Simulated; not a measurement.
# BaMo: a trial structure relaxed

Aim: relax a trial structure of BaMo and see where it ends.

Computed with an electronic-structure code (DFT PBE, scalar-relativistic, plane waves, PAW, unless a step's input says otherwise).

1 further run of the same task is left out (it didn't finish).

## 1. The starting structure

The structure is cubic, space group Pm-3m (No. 221). Conventional cell: a = 3.806 Å, b = 3.806 Å, c = 3.806 Å, α = 90.00°, β = 90.00°, γ = 90.00°. Around Ba (site symmetry m-3m) lie 8 Mo at 3.30 Å. Around Mo (site symmetry m-3m) lie 8 Ba at 3.30 Å.

As a file:

```
CELL_PARAMETERS angstrom
3.80621 0.00000 0.00000
0.00000 3.80621 0.00000
0.00000 0.00000 3.80621
ATOMIC_POSITIONS crystal
Ba 0.00000 0.00000 0.00000
Mo 0.50000 0.50000 0.50000
```

The cell is invented: species swapped into a database cell of DyRh (Pm-3m, No. 221), with Ba on the Dy sites and Mo on the Rh sites. The dimensions are guesses.

## 2. Probe: one point on a coarse mesh

Contents of input.yaml:

```yaml
crystal:
  lattice:
    - [3.80621206, 0.0, 0.0]
    - [0.0, 3.80621206, 0.0]
    - [0.0, 0.0, 3.80621206]
  atoms:
    - { symbol: Ba, position: [0.0, 0.0, 0.0] }
    - { symbol: Mo, position: [0.5, 0.5, 0.5] }
basis:
  ecutwfc: 420
kpoints:
  mp_grid: { grid: [4, 4, 4] }
hamiltonian:
  xc: pbe
scf:
  occupations: { method: gaussian, width: 0.1 }
  lower_state_search: "off"
output:
  forces: true
  stress: true
  eigenvalues: true
```

Launch:

```sh
> dft run input.yaml --threads 1 --pin off --max-ram 2048MiB --backend cpu --events-out ev --progress --plain --runs-dir out
```

Standard output, cut to the lines that bear on the results:

```text
[...]
SCF converged after 6 iterations
Free energy (F): -10902.020657 eV
[...]
E sigma→0 (E₀):  -10902.007879 eV
Entropy (-TS):   -0.025557 eV (-12.779 meV/atom)
Fermi energy:    12.325399 eV
[...]
--- Forces (eV/Å), atoms counted from 1 ---
  atom   1  Ba    -0.00000000     0.00000000     0.00000000
  atom   2  Mo     0.00000000    -0.00000000    -0.00000000
[...]
--- Stress (GPa, compression-positive) ---
       -2.743223      -0.000000       0.000000
       -0.000000      -2.743223       0.000000
        0.000000      -0.000000      -2.743223
  P = ⅓ Tr σ = -2.7432 GPa (-27.432 kbar)
--- Band table (eV; the first three rows and the last of 10) ---
  k-point 0: bands = ["-48.1342", "-22.2164", "-22.2164", "-22.2164", "-14.5193", "0.6127", "0.6127", "0.6127", "8.9673", "10.2255", "10.2255", "12.5591", "12.5591", "12.5591", "16.1785", "16.1785"]
[...]
```

It took 0.9 s on 1 thread of Arm Neoverse V1, shared host; peak memory 0.28 GiB.

The probe gives pressure -2.7 GPa, largest force 0.00 eV/Å, gap on this mesh none (metal). The coarse relaxation is skipped.

## 3. Spin check on a coarse mesh

input.yaml, as its differences from that of step 2:

```diff
@@ -7,3 +7,3 @@
     - { symbol: Ba, position: [0.0, 0.0, 0.0] }
-    - { symbol: Mo, position: [0.5, 0.5, 0.5] }
+    - { symbol: Mo, position: [0.5, 0.5, 0.5], spin: 1.0 }
 basis:
@@ -21 +21,4 @@
   eigenvalues: true
+  populations: true
+magnetization:
+  spin_polarized: true
```

Launch:

```sh
> dft run input.yaml --threads 1 --pin off --max-ram 2048MiB --backend cpu --events-out ev --progress --plain --runs-dir out
```

Standard output, cut to the lines that bear on the results:

```text
[...]
SCF converged after 15 iterations
Magnetization: 2.6875 μB (13.3437 up, 10.6563 down)
Absolute magnetization: 2.7102 μB (∫|ρ↑−ρ↓|, with the PAW one-centre terms)
Spin contamination: 0.0353 ħ² per cell (⟨S²⟩ above its minimum at these occupations)
Per-site moments (μB) at R_I (Å): [(0.10716096206909727, 1.3597139886621639), (2.264523930795074, 1.3597139886621639)]
Free energy (F): -10902.314395 eV
[...]
E sigma→0 (E₀):  -10902.309522 eV
Entropy (-TS):   -0.009746 eV (-4.873 meV/atom)
Fermi energy:    12.480087 eV
[...]
--- Forces (eV/Å), atoms counted from 1 ---
  atom   1  Ba    -0.00000000     0.00000000    -0.00000000
  atom   2  Mo     0.00000000     0.00000000     0.00000000
[...]
--- Stress (GPa, compression-positive) ---
        2.972696       0.000000       0.000000
       -0.000000       2.972696       0.000000
       -0.000000       0.000000       2.972696
  P = ⅓ Tr σ = 2.9727 GPa (29.727 kbar)
--- Band table (eV; the first three rows and the last of 20) ---
  k-point 0 ↑: bands = ["-48.4773", "-22.6490", "-22.6490", "-22.6490", "-14.5780", "0.5452", "0.5452", "0.5452", "8.7099", "10.0112", "10.0112", "11.8749", "11.8749", "11.8749", "16.0872", "16.0872", "19.0019"]
[...]
--- Löwdin populations: 2 sites ---
  site symbol       q [e]    m [muB]
     0     Ba      8.4929     0.0262
     1     Mo     14.8009     2.6677
  spilling = 0.029425 (of n_electrons = 24.000000)
```

Wall time 2.9 s (1 thread of Arm Neoverse V1, shared host); peak memory 0.29 GiB.

Per atom:

```tsv
atom	moment in the atom's sphere (μB)	Löwdin electrons
Ba1	0.11	8.49
Mo2	2.26	14.80
```

The Löwdin counts miss 0.71 of the 24 electrons, which the atomic orbitals do not span, so they are no charges.

The same cell is solved with trial moments on Mo. The largest site moment that stays is 2.26 μB and the cell's total 2.69 μB. The workflow keeps spin only above 0.25 μB on a site, so spin is kept from here on.

## 4. Final relaxation

Contents of input.yaml:

```yaml
crystal:
  lattice:
    - [3.80621206, 0.0, 0.0]
    - [0.0, 3.80621206, 0.0]
    - [0.0, 0.0, 3.80621206]
  atoms:
    - { symbol: Ba, position: [0.0, 0.0, 0.0], spin: 0.12 }
    - { symbol: Mo, position: [0.5, 0.5, 0.5], spin: 2.49 }
basis:
  ecutwfc: 420
kpoints:
  mp_grid: { grid: [14, 14, 14] }
hamiltonian:
  xc: pbe
scf:
  occupations: { method: gaussian, width: 0.1 }
output:
  forces: true
  stress: true
  eigenvalues: true
  populations: true
  write_density: true
  write_potential: true
  elf: true
  volumetric_format: npy
magnetization:
  spin_polarized: true
relax:
  adjacent_minimum: "off"
  f_tol: 0.01
  max_steps: 80
  cell: { stress_tol: 0.05 }
```

Launch:

```sh
> dft run input.yaml --threads 1 --pin off --max-ram 2048MiB --backend cpu --events-out ev --progress --plain --runs-dir out
```

Standard output:

```text
Warning: RAYON_NUM_THREADS=1 ignored (pool sized by the plan → 1); use --threads N
Engine: dft, aarch64-unknown-linux-gnu
Pseudopotentials: kind: paw
Pseudopotential: Ba, paw, valence charge 10, recommended cutoff 420 eV (normal), Ba.paw
Pseudopotential: Mo, paw, valence charge 14, recommended cutoff 420 eV (normal), Mo.paw
Functional definition: PBE
  parameter kappa = 0.804
  parameter beta = 0.06672455060314922
  exchange = pbe_x(kappa = kappa, mu = beta*pi^2/3)
  correlation = pbe_c(beta = beta)
Crystal: 2 atoms, lattice volume = 55.142 Å³
Basis set: ecut = 420 eV, 1045 PW (Γ), exchange–correlation on 54×54×54 points (8 copies of the dense FFT grid, shifted against one another)
Bands: 18, of which v1, the nominal top of the filled ones, is band 12 counted from 1 (11 counted from 0)
Symmetry: 48 space group operations
Space group: Pm-3m (ITA 221), of the structure as read, at distance tolerance 3.8e-5 Å
Magnetic group: BNS 221.92 (UNI 1594), of the structure as read, at distance tolerance 3.8e-5 Å
k-points: 120 of 2744
Non-local potential: Ba, projectors of the file, l = 0: 3, l = 1: 2, l = 2: 2, l = 3: 2
Non-local potential: Mo, projectors of the file, l = 0: 3, l = 1: 2, l = 2: 2, l = 3: 1
PAW form: soft (Blöchl's): semilocal exchange-correlation on the pseudo side does not see the compensation charge
PAW one-centre angular grid: Ba, 194 points (default); XC on 64 Gauss nodes
PAW one-centre angular grid: Mo, 590 points (default); XC on 64 Gauss nodes
Initial density: superposition of atomic densities (chi_scale 0.1, normalization cell, long waves kept (reshape's long-wave potential 0.00 eV rms))
Starting moments: Σ|m| = 2.61 μB on 2 of 2 sites
Initial wavefunctions: pseudopotential atomic-orbital guess
Functional: x = pbe(κ = 0.804, μ = 0.2195149727645171), c = pbe(β = 0.06672455060314922)
SCF iter   1: F=—  HF=-10904.110734 eV  |F-HF|=—  |Δ(HF+E_count)|=         —  Δρ=7.01e-2 (↑7.01e-2 ↓4.30e-2)  dr2=1.54e1  dr2_m=1.28e-1  M=2.331 μB ∫|m|=2.341 μB  β_m=0.30  ethr=3.10e-3  ⟨swp⟩=8.0  Hψ=28321  notcnv=0
Mixer restart at iter 1: flushing history
preconditioner: auto → Kerker (q_TF=auto, 2.375 Å⁻¹)  [metal: Δε(μ)=0.005 eV  Ē_g=9.214 eV  σ=0.100 eV  W_gap=0.03  n_scr=18 (ndim 8)  ℏωp=18.7 eV  f_vac=0.000  D(μ)=3.25/eV (n_scr^D=26)]
spin=Collinear: Kerker preconditioning applied to the charge; magnetization (m = ρ↑ − ρ↓) channel mixes plain (no charge-response kernel on spin).
SCF iter   2: F=—  HF=-10903.241036 eV  |F-HF|=—  |Δ(HF+E_count)|=   8.70e-1  Δρ=4.07e-2 (↑4.07e-2 ↓2.89e-2)  dr2=5.97e0  dr2_m=4.84e-2  M=2.269 μB ∫|m|=2.280 μB  β_m=0.53  ethr=3.10e-3  ⟨swp⟩=3.1  Hψ=11161  notcnv=0  defer=237
SCF iter   3: F=—  HF=-10901.879131 eV  |F-HF|=—  |Δ(HF+E_count)|=    1.36e0  Δρ=1.16e-2 (↑1.16e-2 ↓7.13e-3)  dr2=9.56e-2  dr2_m=1.79e-2  M=2.257 μB ∫|m|=2.272 μB  β_m=0.76  ethr=3.10e-3  ⟨swp⟩=4.0  Hψ=11035  notcnv=0  defer=236
SCF iter   4: F=—  HF=-10902.190682 eV  |F-HF|=—  |Δ(HF+E_count)|=         —  Δρ=5.39e-3 (↑5.39e-3 ↓3.26e-3)  dr2=8.86e-3  dr2_m=8.56e-3  M=2.431 μB ∫|m|=2.455 μB  β_m=0.76  ethr=3.99e-4  ⟨swp⟩=2.3  Hψ=10137  notcnv=0  defer=243
Mixer restart at iter 4: flushing history
SCF iter   5: F=—  HF=-10902.205542 eV  |F-HF|=—  |Δ(HF+E_count)|=   1.49e-2  Δρ=2.67e-3 (↑2.67e-3 ↓1.07e-3)  dr2=5.55e-3  dr2_m=1.40e-3  M=2.455 μB ∫|m|=2.483 μB  β_m=0.88  ethr=3.69e-5  ⟨swp⟩=2.4  Hψ=7584  notcnv=0  defer=243
SCF iter   6: F=—  HF=-10902.205890 eV  |F-HF|=—  |Δ(HF+E_count)|=   3.47e-4  Δρ=7.52e-4 (↑7.52e-4 ↓2.90e-4)  dr2=4.58e-4  dr2_m=4.76e-5  M=2.467 μB ∫|m|=2.499 μB  β_m=0.86  ethr=2.31e-5  ⟨swp⟩=2.4  Hψ=7065  notcnv=0  defer=243
SCF iter   7: F=—  HF=-10902.206669 eV  |F-HF|=—  |Δ(HF+E_count)|=   7.80e-4  Δρ=1.24e-4 (↑1.23e-4 ↓1.24e-4)  dr2=3.02e-5  dr2_m=4.43e-7  M=2.466 μB ∫|m|=2.499 μB  β_m=0.93  ethr=1.91e-6  ⟨swp⟩=2.0  Hψ=7138  notcnv=0  defer=242
SCF iter   8: F=—  HF=-10902.206749 eV  |F-HF|=—  |Δ(HF+E_count)|=   7.94e-5  Δρ=6.19e-5 (↑4.69e-5 ↓6.19e-5)  dr2=7.86e-6  dr2_m=1.46e-7  M=2.467 μB ∫|m|=2.500 μB  β_m=0.96  ethr=1.26e-7  ⟨swp⟩=2.2  Hψ=6989  notcnv=0  defer=242
SCF iter   9: F=—  HF=-10902.206753 eV  |F-HF|=—  |Δ(HF+E_count)|=   4.68e-6  Δρ=1.31e-5 (↑1.31e-5 ↓6.79e-6)  dr2=2.46e-7  dr2_m=1.52e-8  M=2.467 μB ∫|m|=2.500 μB  β_m=0.98  ethr=3.27e-8  ⟨swp⟩=2.3  Hψ=6413  notcnv=0  defer=242
SCF iter  10: F=—  HF=-10902.206754 eV  |F-HF|=—  |Δ(HF+E_count)|=   1.26e-7  Δρ=1.91e-6 (↑1.91e-6 ↓1.87e-6)  dr2=1.09e-8  dr2_m=3.60e-11  M=2.467 μB ∫|m|=2.500 μB  β_m=0.99  ethr=1.02e-9  ⟨swp⟩=2.0  Hψ=6782  notcnv=0  defer=242
iter 11 did not close the SCF: its close was put off until two iterations running show no level that it waits for move by more than its bar (scf_convergence_deferred on its scf_iter line)
SCF iter  11: F=-10902.206754 eV  HF=-10902.206754 eV  |F-HF|=3.22e-9  |Δ(HF+E_count)|=   3.50e-9  Δρ=1.01e-6 (↑1.01e-6 ↓7.73e-7)  dr2=3.62e-9  dr2_m=1.42e-11  M=2.467 μB ∫|m|=2.500 μB  β_m=1.00  ethr=4.56e-11  ⟨swp⟩=11.3  Hψ=29746  notcnv=0
iter 12 did not close the SCF: its close was put off until two iterations running show no level that it waits for move by more than its bar (scf_convergence_deferred on its scf_iter line)
SCF iter  12: F=-10902.206754 eV  HF=-10902.206754 eV  |F-HF|=3.64e-12  |Δ(HF+E_count)|=  5.89e-10  Δρ=4.79e-8 (↑4.79e-8 ↓4.43e-8)  dr2=1.92e-12  dr2_m=3.98e-13  M=2.467 μB ∫|m|=2.500 μB  β_m=1.00  ethr=1.51e-11  ⟨swp⟩=5.2  Hψ=20924  notcnv=0
SCF iter  13: F=-10902.206754 eV  HF=-10902.206754 eV  |F-HF|=1.82e-12  |Δ(HF+E_count)|=    0.00e0  Δρ=1.90e-8 (↑1.88e-8 ↓1.90e-8)  dr2=1.70e-12  dr2_m=6.95e-15  M=2.467 μB ∫|m|=2.500 μB  ethr=1.00e-12  ⟨swp⟩=3.9  Hψ=16269  notcnv=0
SCF 1 converged in 13 iterations: F = -10902.206754 eV  dr2 = 1.70e-12
relax step   1: F+E_penalty+E_count = -10902.20675360 eV  Δ(F+E_penalty+E_count) = +0.000e0 eV  max|allowed force component| = 3.274e-29 eV/Å  Δτ_max = 0.0000 Å  P = +2.496 GPa  Ω = 55.142 Å³  (13 SCF iters, accepted)
[... 18 lines left out ...]
relax step   2: F+E_penalty+E_count = -10902.24535674 eV  Δ(F+E_penalty+E_count) = -3.860e-2 eV  max|allowed force component| = 2.120e-30 eV/Å  Δτ_max = 0.0000 Å  P = +1.301 GPa  Ω = 58.454 Å³  energy of the carried Pulay correction = -2.754e-4 eV  (9 SCF iters, dr2 threshold 2.00e-7 eV, accepted)
[... 14 lines left out ...]
relax step   3: F+E_penalty+E_count = -10902.25887873 eV  Δ(F+E_penalty+E_count) = -1.352e-2 eV  max|allowed force component| = 1.446e-29 eV/Å  Δτ_max = 0.0000 Å  P = -0.171 GPa  Ω = 62.543 Å³  energy of the carried Pulay correction = -5.941e-4 eV  (8 SCF iters, dr2 threshold 2.00e-7 eV, accepted)
[... 12 lines left out ...]
relax step   4: F+E_penalty+E_count = -10902.25919603 eV  Δ(F+E_penalty+E_count) = -3.173e-4 eV  max|allowed force component| = 1.275e-29 eV/Å  Δτ_max = 0.0000 Å  P = -0.007 GPa  Ω = 62.040 Å³  energy of the carried Pulay correction = -5.560e-4 eV  (8 SCF iters, dr2 threshold 7.30e-8 eV, accepted)
[... 13 lines left out ...]
relax step   5: F+E_penalty+E_count = -10902.25981375 eV  Δ(F+E_penalty+E_count) = -6.177e-4 eV  max|allowed force component| = 5.916e-29 eV/Å  Δτ_max = 0.0000 Å  P = -0.001 GPa  Ω = 62.040 Å³  stress off target by 1.43e-3 GPa  SCF on the basis re-selected at this cell (its energy is not comparable with the rows above)  (9 SCF iters)
basis re-selected at this cell: Δ(F+E_penalty+E_count) = -6.177e-4 eV, ΔP = +0.005 GPa vs the last step (what re-selecting the basis moved, of the pressure what is left beyond the Pulay correction that the steps carried, after the strain that the cell walked since its last selection, with what the two solves' SCF thresholds leave and, on support functions, any second-order correction that the steps lacked; it is no measure of the basis error at this ecutwfc). This SCF's stress stands 1.43e-3 GPa from its target on what of the cell is left free (relax.cell.stress_tol is 5.00e-2 GPa) and its largest allowed force component is 5.92e-29 eV/Å (relax.f_tol is 1.00e-2 eV/Å): within both
SCF converged after 9 iterations
Magnetization: 3.0617 μB (13.5308 up, 10.4692 down)
Absolute magnetization: 3.1003 μB (∫|ρ↑−ρ↓|, with the PAW one-centre terms)
Spin contamination: 0.0526 ħ² per cell (⟨S²⟩ above its minimum at these occupations)
Per-site moments (μB) at R_I (Å): [(0.09305452917104655, 1.414199888436708), (2.6299660871809887, 1.414199888436708)]
Free energy (F): -10902.259814 eV
Harris-Foulkes:  -10902.259814 eV  (|F-HF|=1.82e-12)
Internal energy: -10902.245190 eV  (E = F + TS)
E sigma→0 (E₀):  -10902.252502 eV
Entropy (-TS):   -0.014624 eV (-7.312 meV/atom)
Fermi energy:    10.918337 eV
--- Per-component energies (eV) ---
  E_band       = -204.606860
  E_kinetic    = 608.688603
  E_local      = -1529.850269  (includes V_loc(G=0)·N_el)
  E_nonlocal   = 205.713912
  E_hartree    = 527.157579
  E_xc         = -349.069198
  E_vxc        = -361.338930  (∫ρ·V_xc dr)
  E_paw        = -8429.073926  (= ΣΔE_a)
  E_vpaw       = -182.135400  (= ΣTr[D̂ρ^β])
  E_aug_tail   = 0.000043  (compensation charges beyond the density's cutoff)
  E_ewald      = -1935.811934
  E_smearing   = -0.014624  (= −TS)
  E_closure    = 0.000000  (closes the sum)
  Σ components = -10902.259814   (vs F -10902.259814, Δ=0.00e0)
--- Forces (eV/Å), atoms counted from 1 ---
  atom   1  Ba    -0.00000000    -0.00000000     0.00000000
  atom   2  Mo     0.00000000    -0.00000000    -0.00000000
  max |Σ_I F_I| component: 1.17e-28 eV/Å
--- Stress (GPa, compression-positive) ---
       -0.001429       0.000000      -0.000000
        0.000000      -0.001429       0.000000
       -0.000000       0.000000      -0.001429
  P = ⅓ Tr σ = -0.0014 GPa (-0.014 kbar)
--- Band table (eV; the first three rows and the last of 240) ---
  k-point 0 ↑: bands = ["-50.2760", "-24.4468", "-24.4468", "-24.4468", "-16.3268", "-1.3040", "-1.3040", "-1.3040", "7.0207", "8.6672", "8.6672", "10.1421", "10.1421", "10.1421", "14.1225", "14.1225", "16.7892", "16.7892"]
  k-point 1 ↑: bands = ["-50.2760", "-24.4478", "-24.4467", "-24.4467", "-16.3232", "-1.3549", "-1.3017", "-1.3017", "7.1129", "8.6938", "8.7312", "10.1380", "10.1380", "10.1507", "14.0397", "14.1495", "16.3718", "16.3718"]
  k-point 2 ↑: bands = ["-50.2759", "-24.4507", "-24.4464", "-24.4464", "-16.3129", "-1.4933", "-1.2952", "-1.2952", "7.3762", "8.7713", "8.9113", "10.1280", "10.1280", "10.1750", "13.8117", "14.1788", "15.6949", "15.6949"]
  k-point 119 ↓: bands = ["-48.7365", "-22.7484", "-22.7484", "-22.7484", "-16.0831", "-1.8730", "-1.8730", "-1.8730", "11.0287", "11.0287", "11.0287", "11.9253", "11.9253", "11.9253", "12.7533", "12.7533", "14.5685", "18.4664"]
--- Relaxed structure (4 steps of the walk, 4 accepted, 1 SCFs on fresh bases) ---
  F+E_penalty+E_count = -10902.25981375 eV   max|allowed force component| = 5.916e-29 eV/Å   (the final SCF, on the basis selected at the relaxed cell)
  cell:  # Å, volume = 62.0396 Å³
    - [3.9587330243727137, 3.851859888774472e-34, 3.851859888774472e-34]
    - [3.851859888774472e-34, 3.9587330243727137, 0.0]
    - [1.4123486258839729e-33, 0.0, 3.9587330243727137]
  atoms:
    - { symbol: Ba, position: [-1.5863847099293334e-37, -1.054159355194583e-36, -1.5340037573611715e-47] }
    - { symbol: Mo, position: [0.5000000000000001, 0.5000000000000001, 0.5000000000000001] }
--- Löwdin populations: 2 sites ---
  site symbol       q [e]    m [muB]
     0     Ba      8.6367     0.0040
     1     Mo     14.7361     3.0464
  spilling = 0.026134 (of n_electrons = 24.000000)
```

Run time: 1.8 min. Hardware: 1 thread of Arm Neoverse V1, shared host; peak memory 0.5 GiB.

The steps of the relaxation:

| step | E - E(step 1) (eV/cell) | largest force component (eV/Å) | pressure (GPa) | volume (Å³) |
| --- | --- | --- | --- | --- |
| 1 | 0.0000 | 0.0000 | 2.50 | 55.14 |
| 2 | -0.0386 | 0.0000 | 1.30 | 58.45 |
| 3 | -0.0521 | 0.0000 | -0.17 | 62.54 |
| 4 | -0.0524 | 0.0000 | -0.01 | 62.04 |
| 5 | -0.0531 | 0.0000 | 0.00 | 62.04 |

Step 1 is the start. Step 5 repeats the geometry before it on a plane-wave basis chosen anew for that cell, so its energy need not be comparable with the rows above.

|  | before | after | change |
| --- | --- | --- | --- |
| a (Å) | 3.806 | 3.959 | +4.0 % |
| b (Å) | 3.806 | 3.959 | +4.0 % |
| c (Å) | 3.806 | 3.959 | +4.0 % |
| volume (Å³/atom) | 27.57 | 31.02 | +12.5 % |
| shortest distance (Å) | 3.296 | 3.428 | +4.0 % |
| space group (0.01 Å) | Pm-3m | Pm-3m | same |

The run keeps the 48 symmetry operations of the start, so it could not have lowered the symmetry.

Per atom:

```tsv
atom	moment in the atom's sphere (μB)	Löwdin electrons
Ba1	0.09	8.64
Mo2	2.63	14.74
```

The Löwdin counts miss 0.63 of the 24 electrons, which the atomic orbitals do not span, so they are no charges.

Density in a lattice plane of the grid's cell (edges 3.96 and 3.96 Å, at 0.500 of the third edge), which holds Mo.

Ten even steps from ' ' (0.06 e/Å³) to '@' (6.56 e/Å³):
```
                                                
                                                
                                                
                                                
                                                
                  ....::::::....                
                ..::==++++++==::..              
              ..--++##%%@@%%##++--..            
              ::==**@@@@@@@@@@**==::            
              ::==##@@@@@@@@@@##==::            
              ::==**@@@@@@@@@@**==::            
              ..--++##%%@@%%##++--..            
                ..::==++++++==::..              
                  ....::::::....                
                                                
                                                
                                                
                                                
                                                
                                                
```
Columns run along the first of these edges and rows up along the second, over one cell in 24 and 20 even steps from the bottom left corner. Atoms in the plane (fractional): Mo at (0.50, 0.50).

ELF in the same plane.

Values, 12 rows by 12 columns:
```
0.08 0.10 0.17 0.30 0.41 0.46 0.47 0.46 0.41 0.30 0.17 0.10
0.15 0.17 0.23 0.29 0.29 0.27 0.26 0.27 0.29 0.29 0.23 0.17
0.29 0.30 0.29 0.25 0.24 0.29 0.32 0.29 0.24 0.25 0.29 0.30
0.46 0.41 0.29 0.24 0.45 0.63 0.67 0.63 0.45 0.24 0.29 0.41
0.57 0.46 0.27 0.29 0.63 0.71 0.60 0.71 0.63 0.29 0.27 0.46
0.61 0.47 0.26 0.32 0.67 0.60 0.26 0.60 0.67 0.32 0.26 0.47
0.57 0.46 0.27 0.29 0.63 0.71 0.60 0.71 0.63 0.29 0.27 0.46
0.46 0.41 0.29 0.24 0.45 0.63 0.67 0.63 0.45 0.24 0.29 0.41
0.29 0.30 0.29 0.25 0.24 0.29 0.32 0.29 0.24 0.25 0.29 0.30
0.15 0.17 0.23 0.29 0.29 0.27 0.26 0.27 0.29 0.29 0.23 0.17
0.08 0.10 0.17 0.30 0.41 0.46 0.47 0.46 0.41 0.30 0.17 0.10
0.06 0.08 0.15 0.29 0.46 0.57 0.61 0.57 0.46 0.29 0.15 0.08
```
Columns run along the first of these edges and rows up along the second, over one cell in 12 and 12 even steps from the bottom left corner. Atoms in the plane (fractional): Mo at (0.50, 0.50).

Both are smooth fields of the valence electrons: close to the nuclei they are not physical.

Spin density (up less down) in a lattice plane of the grid's cell (edges 3.96 and 3.96 Å, at 0.500 of the third edge), which holds Mo.

Values in e/Å³, 12 rows by 12 columns:
```
 0.00  0.00  0.00  0.01  0.01  0.01  0.01  0.01  0.01  0.01  0.00  0.00
 0.00  0.00  0.01  0.03  0.04  0.04  0.03  0.04  0.04  0.03  0.01  0.00
 0.00  0.01  0.03  0.07  0.11  0.11  0.08  0.11  0.11  0.07  0.03  0.01
 0.01  0.01  0.04  0.11  0.30  0.38  0.23  0.38  0.30  0.11  0.04  0.01
 0.00  0.01  0.04  0.11  0.38  0.58  0.46  0.58  0.38  0.11  0.04  0.01
 0.00  0.01  0.03  0.08  0.23  0.46  0.62  0.46  0.23  0.08  0.03  0.01
 0.00  0.01  0.04  0.11  0.38  0.58  0.46  0.58  0.38  0.11  0.04  0.01
 0.01  0.01  0.04  0.11  0.30  0.38  0.23  0.38  0.30  0.11  0.04  0.01
 0.00  0.01  0.03  0.07  0.11  0.11  0.08  0.11  0.11  0.07  0.03  0.01
 0.00  0.00  0.01  0.03  0.04  0.04  0.03  0.04  0.04  0.03  0.01  0.00
 0.00  0.00  0.00  0.01  0.01  0.01  0.01  0.01  0.01  0.01  0.00  0.00
-0.01  0.00  0.00  0.00  0.01  0.00  0.00  0.00  0.01  0.00  0.00  0.00
```
Columns run along the first of these edges and rows up along the second, over one cell in 12 and 12 even steps from the bottom left corner. Atoms in the plane (fractional): Mo at (0.50, 0.50).

Maxima of ELF outside the ion cores: 0.61 between the atoms, 2.0 Å from Mo.

[end of part 1 of 2]
